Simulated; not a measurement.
# C2H7BSn: vertical spin-state energies

Which spin state of C2H7BSn lies lowest at this geometry? The task is vertical spin-state energies, for C2H7BSn. SMILES: B[C](=C)[SnH3].

Computed with an electronic-structure code through its Python package. Level of theory: MP2/def2-TZVP.

## Step 1: Starting point

Bond lengths: B1–C2 1.513 Å, C2–C3 1.305 Å, C2–Sn4 2.145 Å, B1–H5 1.165 Å, B1–H6 1.242 Å, C3–H7 1.094 Å, C3–H8 1.146 Å, Sn4–H9 1.688 Å, Sn4–H10 1.798 Å, Sn4–H11 1.709 Å. Angles (14 of 15 angles, heavy atoms first): B1–C2–C3 119.5°, B1–C2–Sn4 122.0°, C3–C2–Sn4 118.5°, C2–B1–H5 124.9°, C2–B1–H6 120.1°, C2–C3–H7 124.8°, C2–C3–H8 121.0°, C2–Sn4–H9 109.0°, C2–Sn4–H10 105.3°, C2–Sn4–H11 109.1°, H5–B1–H6 114.9°, H7–C3–H8 114.1°, H9–Sn4–H10 110.4°, H9–Sn4–H11 114.0°.

The script holds or builds the structure itself.

## Step 2: The script

The input, c2h7bsn.py:

```python
# -*- coding: utf-8 -*-
"""Gap between spin states of C2H7BSn at one geometry."""

from dataclasses import dataclass

import dft as az


@dataclass(frozen=True)
class Options:
    basis_set: str = "def2-TZVP"
    method: str = "mp2"


cfg = Options()

GEOMETRY = """
B    -1.43890    0.27480    0.92680
C    -0.05210   -0.07690    0.43440
C     0.86260   -0.43730    1.29280
Sn    0.49080    0.07460   -1.63490
H    -1.77080    0.26930    2.04340
H    -2.29950    0.67730    0.12680
H     0.71590   -0.49440    2.37580
H     1.93130   -0.67010    0.95230
H     1.64640   -1.10380   -1.98740
H    -1.02590   -0.24150   -2.54740
H     1.00560    1.67090   -1.96190
"""

system = az.Crystal.molecule()
for line in GEOMETRY.strip().splitlines():
    symbol, *xyz = line.split()
    system = system.atom(symbol, [float(v) for v in xyz])

setup = (
    system.calculation()
    .basis(gaussian=cfg.basis_set)
    .correlation(cfg.method)
    .accuracy("high")
)
found = {}
for unpaired in [0, 2]:
    summary = setup.spin("collinear", total=unpaired).run(threads=1).report
    s = unpaired / 2
    found[unpaired] = summary["free_energy_ev"]
    print(f"2S+1 = {unpaired + 1}: E = {found[unpaired]:.5f} eV, <S^2> = {abs(summary['mean_field']['state']['spin_squared']):.3f} (pure state {s * (s + 1):.2f})")
lowest = min(found, key=found.get)
for unpaired, e in found.items():
    print(f"multiplicity {unpaired + 1}: {(e - found[lowest]):.3f} eV above the lowest")
```

## Step 3: What the engine is handed

The engine receives this input (first run):

```yaml
crystal:
  periodic: [false, false, false]
  atoms:
    - { symbol: B, position_ang: [-1.4389, 0.2748, 0.9268] }
    - { symbol: C, position_ang: [-0.0521, -0.0769, 0.4344] }
    - { symbol: C, position_ang: [0.8626, -0.4373, 1.2928] }
    - { symbol: Sn, position_ang: [0.4908, 0.0746, -1.6349] }
    - { symbol: H, position_ang: [-1.7708, 0.2693, 2.0434] }
    - { symbol: H, position_ang: [-2.2995, 0.6773, 0.1268] }
    - { symbol: H, position_ang: [0.7159, -0.4944, 2.3758] }
    - { symbol: H, position_ang: [1.9313, -0.6701, 0.9523] }
    - { symbol: H, position_ang: [1.6464, -1.1038, -1.9874] }
    - { symbol: H, position_ang: [-1.0259, -0.2415, -2.5474] }
    - { symbol: H, position_ang: [1.0056, 1.6709, -1.9619] }
accuracy: high
basis:
  gaussian:
    orbitals: def2-TZVP
magnetization:
  spin_polarized: true
  initial_magnetization: 0.0
correlation:
  method: mp2
```

## Step 4: Launch

Launch:

```bash
python c2h7bsn.py
```

What it wrote:

```text
2S+1 = 1: E = -8667.92926 eV, <S^2> = 0.000 (pure state 0.00)
2S+1 = 3: E = -8663.64400 eV, <S^2> = 2.019 (pure state 2.00)
multiplicity 1: 0.000 eV above the lowest
multiplicity 3: 4.285 eV above the lowest
```

Run time: 99 s. Hardware: 1 thread of Arm Neoverse V2, shared host; peak memory 1.1 GiB.

## Step 5: Inputs of later runs

The engine's inputs for the other runs:

Run 2, against run 1:

```diff
@@ -21 +21 @@
-  initial_magnetization: 0.0
+  initial_magnetization: 2.0
```

Lines on the test bed's own set-up are left out of the output.

A comment line of the script is reworded here; the code is as run.

## Step 6: The engine's runs

The 2 runs, in the order started:

```csv
run,2S+1,energy from run 1 (eV),<S²>,iterations in all,CPU time (s)
1,1,0.0000,0.00,23,35
2,3,4.2853,2.02,78,64
```

## Step 7: What came out

```
        quantity             value
   runs compared                 2
          lowest  run 1 (2S+1 = 1)
next above it by          4.285 eV
```

What this shows: In order: multiplicity 1 (+0.00 eV) and multiplicity 3 (+4.29 eV), all at the one geometry. Notes:
- The geometry is a force-field or estimated start, not a minimum of this method, and the basis set is short of its limit. All parts are taken at fixed geometry, without zero-point energy.
- def2 sets replace the cores of elements past krypton by effective core potentials.
- Spin-orbit coupling, which mixes and shifts the spin states of heavy atoms, is left out.
